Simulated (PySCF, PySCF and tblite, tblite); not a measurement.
**Nb(NH2)5 (NbN₅H₁₀): a path driven as pseudorotation, and NMR exchange**

How fast is pseudorotation in Nb(NH2)5 (NbN₅H₁₀) (`[NH2][Nb]([NH2])([NH2])([NH2])[NH2]`), and when do the exchanging lines merge?

Computed with tblite 0.8.0 (tight binding) and PySCF 2.14.0 (DFT, with response routines of our own); each step states its level. Atoms count from 0 throughout.

5 further runs of the same task are left out: 5 for a known fault of the program.

### Step 1. The starting structure

16 atoms, charge 0, multiplicity 1; geometry from: force field or distance geometry start.

Bonds of the start (Å): N10–H11 1.01, N10–H12 1.03, N13–H14 1.03, N13–H15 1.01, N1–H2 1.04, N1–H3 1.02, N4–H5 1.03, N4–H6 1.03, N7–H8 1.02, N7–H9 1.01, Nb0–N1 1.99, Nb0–N10 2.02, Nb0–N13 2.00, Nb0–N4 1.99, Nb0–N7 2.01.

### Step 2. GFN2-xTB relaxation, start minimum

What the job is given:

```
{"job": {"xc": "GFN2-xTB", "basis": "xTB", "kind": "relax"}, "charge": 0, "multiplicity": 1}
Nb    -0.024200    -0.060300    -0.001600
N     -0.003800     0.167300     1.971300
H      0.232800    -0.593000     2.638200
H     -0.031700     1.024900     2.528300
N      0.092000     0.005700    -1.982500
H     -0.683200    -0.228400    -2.618600
H      0.822700     0.409200    -2.585000
N      1.982900    -0.082700    -0.026600
H      2.557100    -0.272000    -0.849300
H      2.593000     0.163100     0.739700
N     -1.133100     1.624800    -0.016600
H     -1.258600     2.258000    -0.798500
H     -1.586900     2.044500     0.806700
N     -0.991200    -1.806000     0.044900
H     -1.810500    -2.015600     0.624700
H     -0.764800    -2.630400    -0.486700
```

Launch:

```sh
$ OMP_NUM_THREADS=1 python ens_run.py task.json out
```

The driver reads the study from task.json and runs its stages one after another.

The log of the run:

```text
step      E/eV     max force
  0    -584.75772    0.647
  1    -584.77479    0.164
  2    -584.77563    0.082
  3    -584.77587    0.044
  4    -584.77605    0.020
  5    -584.77608    0.018
  6    -584.77612    0.013
  7    -584.77615    0.014
  8    -584.77617    0.015
  9    -584.77619    0.017
 10    -584.77621    0.015
 11    -584.77623    0.008
 12    -584.77623    0.005
 13    -584.77624    0.005
 14    -584.77624    0.007
 15    -584.77625    0.010
 16    -584.77626    0.011
 17    -584.77627    0.008
 18    -584.77627    0.005
 19    -584.77628    0.005
 20    -584.77628    0.007
 21    -584.77628    0.008
 22    -584.77629    0.006
 23    -584.77629    0.005
 24    -584.77630    0.006
 25    -584.77630    0.006
 26    -584.77630    0.004
 27    -584.77630    0.003
 28    -584.77631    0.004
 29    -584.77631    0.007
 30    -584.77631    0.009
 31    -584.77631    0.008
 32    -584.77632    0.005
 33    -584.77632    0.002
```

Gain 0.019 eV; displacement 0.01 Å root mean square.

### Step 3. Relaxed scan, berry

What the job is given:

```
{"job": {"xc": "GFN2-xTB", "basis": "xTB", "coordinate": [["a", [10, 0, 1], 0.5], ["a", [10, 0, 4], 0.5], ["a", [10, 0, 7], -0.5], ["a", [10, 0, 13], -0.5]], "kind": "drive"}, "charge": 0, "multiplicity": 1}
Nb    -0.033336    -0.057097     0.001241
N      0.002874     0.166243     1.982889
H      0.224265    -0.585947     2.636508
H     -0.023403     1.020940     2.538387
N      0.093476     0.007826    -1.988135
H     -0.675203    -0.231472    -2.615734
H      0.820339     0.412765    -2.577555
N      1.976295    -0.087157    -0.029891
H      2.550498    -0.269444    -0.850353
H      2.597995     0.163740     0.735698
N     -1.132356     1.625764    -0.014554
H     -1.265742     2.253625    -0.804237
H     -1.576756     2.048447     0.797841
N     -0.996414    -1.804330     0.049337
H     -1.812282    -2.021486     0.618450
H     -0.757849    -2.633483    -0.491312
```

The log of the run:

```text
point  coordinate     E/eV
  0    -25.700     -584.76189
  1    -17.700     -584.74954
  2     -9.800     -584.75457
  3     -2.000     -584.73405
  4      6.300     -584.73355
  5     14.300     -584.73793
  6     22.200     -584.77422
  7     29.800     -584.77097
```

The highest point is number 4, 0.7 kcal/mol above the first.

### Step 4. Nudged elastic band, leg 1

Changed since step 3:

```diff
@@ -1,2 +1,2 @@
-{"job": {"xc": "GFN2-xTB", "basis": "xTB", "coordinate": [["a", [10, 0, 1], 0.5], ["a", [10, 0, 4], 0.5], ["a", [10, 0, 7], -0.5], ["a", [10, 0, 13], -0.5]], "kind": "drive"}, "charge": 0, "multiplicity": 1}
+{"job": {"xc": "GFN2-xTB", "basis": "xTB", "kind": "neb"}, "charge": 0, "multiplicity": 1}
 Nb    -0.033336    -0.057097     0.001241
```

The log of the run:

```text
image   E - E0 / eV
  0       0.0000
  1       0.0153
  2       0.0316
  3       0.0366
  4       0.0242
  5       0.0077
  6      -0.0000
```

The highest point is number 3, 0.8 kcal/mol above the first.

### Step 5. Saddle search, leg 1

What the job is given:

```
{"job": {"xc": "GFN2-xTB", "basis": "xTB", "kind": "saddle"}, "charge": 0, "multiplicity": 1}
Nb    -0.042059     0.010863    -0.003650
N      0.089603    -0.150382     1.979160
H      0.089632    -0.985828     2.564690
H      0.382130     0.622572     2.577517
N      0.183641    -0.287357    -1.967588
H     -0.575344    -0.598182    -2.573924
H      1.023907    -0.306883    -2.543618
N      1.926379     0.447719    -0.050623
H      2.502685     0.526101    -0.885740
H      2.556852     0.449036     0.748875
N     -1.088992     1.716711    -0.016990
H     -1.060708     2.429429    -0.742139
H     -1.741439     2.004969     0.709490
N     -1.208178    -1.617207     0.023654
H     -1.870218    -1.830112     0.767698
H     -1.167889    -2.431450    -0.586812
```

The log of the run:

```text
step      E/eV     max force
  0    -584.73967   0.0554
  1    -584.75065   0.0292
  2    -584.75671   0.1016
  3    -584.75368   0.0247
  4    -584.75739   0.0309
  5    -584.76066   0.0382
  6    -584.76284   0.0330
  7    -584.76577   0.0827
  8    -584.76399   0.0141
  9    -584.76557   0.0246
 10    -584.76680   0.0429
 11    -584.76770   0.0166
 12    -584.76809   0.0542
 13    -584.76798   0.0047
 14    -584.76813   0.0181
 15    -584.76807   0.0024
lowest wavenumbers (cm-1): -101.9 63.3 97.1 127.8 138.2 182.8
```

Point group Cs; 1 imaginary mode, 102i cm⁻¹, carried by H6, N1, H5, H12. Steps downhill from it reached both ends.

### Step 6. Nudged elastic band, leg 2

What the job is given:

```
{"job": {"xc": "GFN2-xTB", "basis": "xTB", "kind": "neb"}, "charge": 0, "multiplicity": 1}
Nb    -0.038674     0.060300    -0.005346
N      0.014304    -0.020079     1.986980
H      0.063486    -0.832686     2.600972
H      0.169530     0.792552     2.584819
N      0.098202    -0.146988    -1.984447
H     -0.682196    -0.004373    -2.626648
H      0.849455    -0.552465    -2.542103
N      1.962079     0.247020    -0.044997
H      2.523260     0.405129    -0.879352
H      2.598952     0.105318     0.735946
N     -1.135799     1.724906    -0.082317
H     -0.948315     2.537892    -0.666100
H     -1.980309     1.909836     0.455655
N     -1.003233    -1.699626     0.106267
H     -1.405558    -2.100072     0.951212
H     -1.094527    -2.387387    -0.638245
```

The log of the run:

```text
image   E - E0 / eV
  0       0.0000
  1       0.0196
  2       0.0488
  3       0.0454
  4       0.0373
  5       0.0190
  6      -0.0000
```

The highest point is number 2, 1.1 kcal/mol above the first.

### Step 7. Saddle search, leg 2

What the job is given:

```
{"job": {"xc": "GFN2-xTB", "basis": "xTB", "kind": "saddle"}, "charge": 0, "multiplicity": 1}
Nb    -0.021886     0.040572    -0.004061
N      0.227679    -0.311003     1.955790
H      0.194825    -1.210218     2.435235
H      0.690819     0.338696     2.590892
N      0.274934    -0.451259    -1.926481
H     -0.486436    -0.632566    -2.579959
H      1.117267    -0.841492    -2.347518
N      1.880858     0.672809    -0.018760
H      2.353321     1.048956    -0.840587
H      2.588216     0.577500     0.707091
N     -1.125776     1.704590    -0.085120
H     -0.884039     2.549044    -0.599028
H     -2.013678     1.851852     0.388845
N     -1.359772    -1.454527     0.062181
H     -1.905864    -1.698807     0.888612
H     -1.530467    -2.184149    -0.627132
```

The log of the run:

```text
step      E/eV     max force
  0    -584.72753   0.0452
  1    -584.73262   0.1966
  2    -584.72884   0.0483
  3    -584.73082   0.0327
  4    -584.73082   0.1487
  5    -584.73105   0.0191
  6    -584.73214   0.0239
  7    -584.73295   0.0492
  8    -584.73247   0.0209
  9    -584.73293   0.0240
 10    -584.73332   0.0270
 11    -584.73367   0.0238
 12    -584.73407   0.0365
 13    -584.73435   0.0506
 14    -584.73460   0.0580
 15    -584.73473   0.0618
 16    -584.73485   0.0419
 17    -584.73487   0.0566
 18    -584.73484   0.0672
 19    -584.73469   0.0587
 20    -584.73396   0.0897
 21    -584.73391   0.0700
 22    -584.73367   0.1157
 23    -584.73383   0.0335
 24    -584.73395   0.0426
 25    -584.73396   0.0936
 26    -584.73410   0.0120
 27    -584.73411   0.0014
lowest wavenumbers (cm-1): -73.3 54.0 124.2 136.7 152.7 157.0
```

Point group C2; 1 imaginary mode, 73i cm⁻¹, carried by N13, N7, N1, N4. Steps downhill from it reached both ends.

### Step 8. DFT refinement, start: B3LYP-D3(BJ)/def2-SVP

What the job is given:

```
{"job": {"xc": "B3LYP", "basis": "def2-SVP", "kind": "refine"}, "charge": 0, "multiplicity": 1}
Nb    -0.033336    -0.057097     0.001241
N      0.002874     0.166243     1.982889
H      0.224265    -0.585947     2.636508
H     -0.023403     1.020940     2.538387
N      0.093476     0.007826    -1.988135
H     -0.675203    -0.231472    -2.615734
H      0.820339     0.412765    -2.577555
N      1.976295    -0.087157    -0.029891
H      2.550498    -0.269444    -0.850353
H      2.597995     0.163740     0.735698
N     -1.132356     1.625764    -0.014554
H     -1.265742     2.253625    -0.804237
H     -1.576756     2.048447     0.797841
N     -0.996414    -1.804330     0.049337
H     -1.812282    -2.021486     0.618450
H     -0.757849    -2.633483    -0.491312
```

The log of the run:

```text
step      E/eV     max force
  0     -9162.60386   1.0729
  1     -9162.66850   0.2626
  2     -9162.67810   0.5395
  3     -9162.65582   0.7349
  4     -9162.68819   0.1843
  5     -9162.69263   0.1688
  6     -9162.69738   0.1808
  7     -9162.69685   0.4375
  8     -9162.69651   0.5028
  9     -9162.69445   0.4632
 10     -9162.70311   0.2183
 11     -9162.70324   0.3419
 12     -9162.70197   0.3502
 13     -9162.70477   0.1652
 14     -9162.70538   0.0920
 15     -9162.70550   0.0722
 16     -9162.70570   0.0544
 17     -9162.70579   0.0532
 18     -9162.70590   0.0206
 19     -9162.70589   0.0307
 20     -9162.70592   0.0154
 21     -9162.70592   0.0202
 22     -9162.70594   0.0092
```

Wall time 7.2 min (1 thread of Arm Neoverse V1, shared host); peak memory 0.62 GiB.

The energy fell by 0.102 eV, and the atoms moved 0.21 Å (root mean square).

DFT refinement, saddle of leg 1: B3LYP-D3(BJ)/def2-SVP:

What the job is given:

```
{"job": {"xc": "B3LYP", "basis": "def2-SVP", "kind": "refine"}, "charge": 0, "multiplicity": 1}
Nb    -0.044369    -0.002322    -0.007687
N     -0.001324     0.062118     1.982567
H      0.123142    -0.728614     2.615623
H      0.077142     0.898752     2.561749
N      0.105766    -0.077060    -1.992764
H     -0.701580    -0.149022    -2.614360
H      0.923222    -0.062328    -2.601123
N      1.968418     0.090200    -0.048643
H      2.555192     0.086809    -0.879904
H      2.580986     0.143259     0.761851
N     -1.129974     1.681059    -0.038230
H     -1.111213     2.399209    -0.758895
H     -1.768557     1.985750     0.693590
N     -1.010966    -1.754988     0.079534
H     -1.634035    -2.048881     0.829012
H     -0.931852    -2.523942    -0.582319
```

The log of the run:

```text
step      E/eV     max force
  0     -9162.56236   1.1182
  1     -9162.60523   0.6715
  2     -9162.61921   0.4432
  3     -9162.62126   0.4631
  4     -9162.62571   0.2143
  5     -9162.62234   0.3697
  6     -9162.62920   0.0925
  7     -9162.62894   0.1367
  8     -9162.62866   0.1642
  9     -9162.62751   0.2462
 10     -9162.62724   0.3051
 11     -9162.62862   0.2537
 12     -9162.62503   0.4233
 13     -9162.62895   0.2245
 14     -9162.62899   0.2373
 15     -9162.62821   0.2460
 16     -9162.62766   0.2688
 17     -9162.62834   0.2418
 18     -9162.62878   0.1899
 19     -9162.62753   0.2217
 20     -9162.62579   0.2173
 21     -9162.62687   0.2656
 22     -9162.62857   0.1562
 23     -9162.62833   0.1351
 24     -9162.62911   0.1007
```

Wall time 7.9 min (1 thread of Arm Neoverse V1, shared host); peak memory 0.62 GiB.

**What went wrong.** The run ended before it met its thresholds. Numbers from the part that failed are no properties of the molecule.

### Step 9. Shieldings, start: PBE0/def2-TZVP+pcSseg-1

What the job is given:

```
{"job": {"kind": "nmr", "xc": "PBE0", "basis": {"default": "pcSseg-1", "Nb": "def2-TZVP"}, "pop": false}, "charge": 0, "multiplicity": 1}
Nb    -0.033336    -0.057097     0.001241
N      0.002874     0.166243     1.982889
H      0.224265    -0.585947     2.636508
H     -0.023403     1.020940     2.538387
N      0.093476     0.007826    -1.988135
H     -0.675203    -0.231472    -2.615734
H      0.820339     0.412765    -2.577555
N      1.976295    -0.087157    -0.029891
H      2.550498    -0.269444    -0.850353
H      2.597995     0.163740     0.735698
N     -1.132356     1.625764    -0.014554
H     -1.265742     2.253625    -0.804237
H     -1.576756     2.048447     0.797841
N     -0.996414    -1.804330     0.049337
H     -1.812282    -2.021486     0.618450
H     -0.757849    -2.633483    -0.491312
```

The log of the run:

```text
coarse grid: 58496 points
cycle   1  E = -332.3189250940  dE = -1.966e+00  |g| = 4.378e+00  |ddm| = 5.421e+00
cycle   2  E = -312.6194229337  dE =  1.970e+01  |g| = 7.230e+00  |ddm| = 1.588e+01
cycle   3  E = -336.3513621587  dE = -2.373e+01  |g| = 8.984e-01  |ddm| = 1.534e+01
cycle   4  E = -336.1591406306  dE =  1.922e-01  |g| = 1.322e+00  |ddm| = 1.390e+00
cycle   5  E = -336.5291486537  dE = -3.700e-01  |g| = 8.518e-02  |ddm| = 7.591e-01
cycle   6  E = -336.5296629985  dE = -5.143e-04  |g| = 7.748e-02  |ddm| = 1.000e-01
cycle   7  E = -336.5309500281  dE = -1.287e-03  |g| = 1.373e-02  |ddm| = 5.326e-02
cycle   8  E = -336.5309861323  dE = -3.610e-05  |g| = 6.169e-03  |ddm| = 1.086e-02
cycle   9  E = -336.5309930400  dE = -6.908e-06  |g| = 2.912e-03  |ddm| = 3.879e-03
final grid: 123088 points
cycle  10  E = -336.5309947509  dE =  7.565e-06  |g| = 6.322e-03  |ddm| = 6.437e-03
cycle  11  E = -336.5309510484  dE =  4.370e-05  |g| = 1.494e-02  |ddm| = 1.430e-02
cycle  12  E = -336.5310043152  dE = -5.327e-05  |g| = 6.032e-04  |ddm| = 1.004e-02
cycle  13  E = -336.5310043949  dE = -7.968e-08  |g| = 6.207e-05  |ddm| = 4.000e-04
cycle  14  E = -336.5310043957  dE = -7.670e-10  |g| = 3.435e-05  |ddm| = 5.882e-05
cycle  15  E = -336.5310043959  dE = -2.558e-10  |g| = 8.484e-06  |ddm| = 2.537e-05
converged SCF energy = -336.5310043959

GIAO shielding tensors (ppm)
atom      isotropic    diamagn.    paramagn.     s11        s22        s33       span
  0 Nb         nan         nan         nan        nan        nan        nan        nan
  1 N       86.457     320.555    -234.099   -137.522    190.923    205.968    343.490
  2 H       26.441      31.488      -5.046     23.382     26.336     29.606      6.224
  3 H       26.901      32.135      -5.234     22.856     26.570     31.275      8.419
  4 N       86.385     320.555    -234.170   -137.477    190.660    205.971    343.448
  5 H       26.445      31.488      -5.043     23.392     26.337     29.608      6.216
  6 H       26.903      32.152      -5.249     22.858     26.574     31.276      8.419
  7 N      125.195     316.917    -191.722    -37.099    199.415    213.269    250.368
  8 H       27.578      31.782      -4.204     25.478     26.537     30.718      5.240
  9 H       27.056      31.078      -4.022     23.821     25.605     31.741      7.921
 10 N      125.198     316.930    -191.732    -37.168    199.529    213.233    250.401
 11 H       27.056      31.070      -4.013     23.826     25.612     31.731      7.905
 12 H       27.577      31.756      -4.178     25.463     26.529     30.740      5.278
 13 N      119.830     319.180    -199.350    -64.455    202.057    221.888    286.342
 14 H       27.245      30.843      -3.598     24.023     26.634     31.079      7.056
 15 H       27.246      30.843      -3.597     24.021     26.631     31.087      7.066
```

Wall time 24 s (1 thread of Arm Neoverse V1, shared host); peak memory 0.77 GiB.

This run: HOMO -6.12 eV, LUMO -0.86 eV; dipole 0.04 D.

### Step 10. Shieldings, saddle of leg 2: PBE0/def2-TZVP+pcSseg-1

What the job is given:

```
{"job": {"kind": "nmr", "xc": "PBE0", "basis": {"default": "pcSseg-1", "Nb": "def2-TZVP"}, "pop": false}, "charge": 0, "multiplicity": 1}
Nb    -0.022075     0.033959    -0.002204
N      0.313032    -0.362544     1.936771
H      0.254384    -1.264404     2.407183
H      0.784813     0.274330     2.577135
N      0.288319    -0.551428    -1.896692
H     -0.456957    -0.765351    -2.557800
H      1.155909    -0.889808    -2.310107
N      1.844336     0.761035    -0.043795
H      2.285338     1.146898    -0.879021
H      2.584056     0.652410     0.648884
N     -1.119384     1.701793    -0.077859
H     -0.754744     2.651586    -0.063074
H     -2.134573     1.740361    -0.134046
N     -1.431581    -1.387940     0.073329
H     -1.993873    -1.587983     0.900841
H     -1.597001    -2.152915    -0.579546
```

The log of the run:

```text
coarse grid: 58496 points
cycle   1  E = -332.2991412116  dE = -1.953e+00  |g| = 4.379e+00  |ddm| = 5.411e+00
cycle   2  E = -312.6069026699  dE =  1.969e+01  |g| = 7.209e+00  |ddm| = 1.528e+01
cycle   3  E = -336.3518694756  dE = -2.374e+01  |g| = 8.886e-01  |ddm| = 1.473e+01
cycle   4  E = -336.1518269255  dE =  2.000e-01  |g| = 1.327e+00  |ddm| = 1.392e+00
cycle   5  E = -336.5246346500  dE = -3.728e-01  |g| = 1.293e-01  |ddm| = 7.835e-01
cycle   6  E = -336.5267357261  dE = -2.101e-03  |g| = 9.441e-02  |ddm| = 1.415e-01
cycle   7  E = -336.5286847792  dE = -1.949e-03  |g| = 1.370e-02  |ddm| = 6.456e-02
cycle   8  E = -336.5287236212  dE = -3.884e-05  |g| = 5.447e-03  |ddm| = 9.931e-03
cycle   9  E = -336.5287285917  dE = -4.970e-06  |g| = 3.033e-03  |ddm| = 3.377e-03
final grid: 123088 points
cycle  10  E = -336.5286631425  dE =  7.433e-06  |g| = 6.365e-03  |ddm| = 6.477e-03
cycle  11  E = -336.5286211240  dE =  4.202e-05  |g| = 1.474e-02  |ddm| = 1.416e-02
cycle  12  E = -336.5286727304  dE = -5.161e-05  |g| = 8.481e-04  |ddm| = 9.931e-03
cycle  13  E = -336.5286728904  dE = -1.599e-07  |g| = 6.966e-05  |ddm| = 5.565e-04
cycle  14  E = -336.5286728918  dE = -1.419e-09  |g| = 2.296e-05  |ddm| = 8.149e-05
cycle  15  E = -336.5286728919  dE = -1.118e-10  |g| = 9.571e-06  |ddm| = 2.098e-05
converged SCF energy = -336.5286728919

GIAO shielding tensors (ppm)
atom      isotropic    diamagn.    paramagn.     s11        s22        s33       span
  0 Nb         nan         nan         nan        nan        nan        nan        nan
  1 N      108.917     318.504    -209.588    -75.343    193.982    208.111    283.454
  2 H       27.383      31.523      -4.140     23.645     26.989     31.516      7.871
  3 H       27.250      31.707      -4.457     24.685     27.516     29.550      4.864
  4 N      108.534     318.539    -210.006    -76.532    194.261    207.872    284.404
  5 H       27.226      31.695      -4.469     24.643     27.507     29.527      4.884
  6 H       27.379      31.513      -4.134     23.629     26.987     31.522      7.894
  7 N       86.622     319.167    -232.545   -128.427    178.780    209.512    337.939
  8 H       26.494      31.697      -5.202     23.609     26.461     29.414      5.805
  9 H       26.601      31.758      -5.157     22.863     25.572     31.368      8.505
 10 N      134.695     318.066    -183.371    -32.034    204.761    231.358    263.392
 11 H       27.299      30.522      -3.223     25.057     25.529     31.311      6.254
 12 H       27.297      30.524      -3.227     25.063     25.522     31.307      6.244
 13 N       86.711     319.162    -232.452   -128.285    178.966    209.451    337.736
 14 H       26.505      31.708      -5.203     23.622     26.479     29.415      5.793
 15 H       26.596      31.748      -5.152     22.867     25.559     31.362      8.495
```

Run time: 24 s. Hardware: 1 thread of Arm Neoverse V1, shared host; peak memory 0.77 GiB.

In short: HOMO -6.16 eV, LUMO -1.16 eV; dipole 0.70 D.

(Continued in part 2 of 2.)
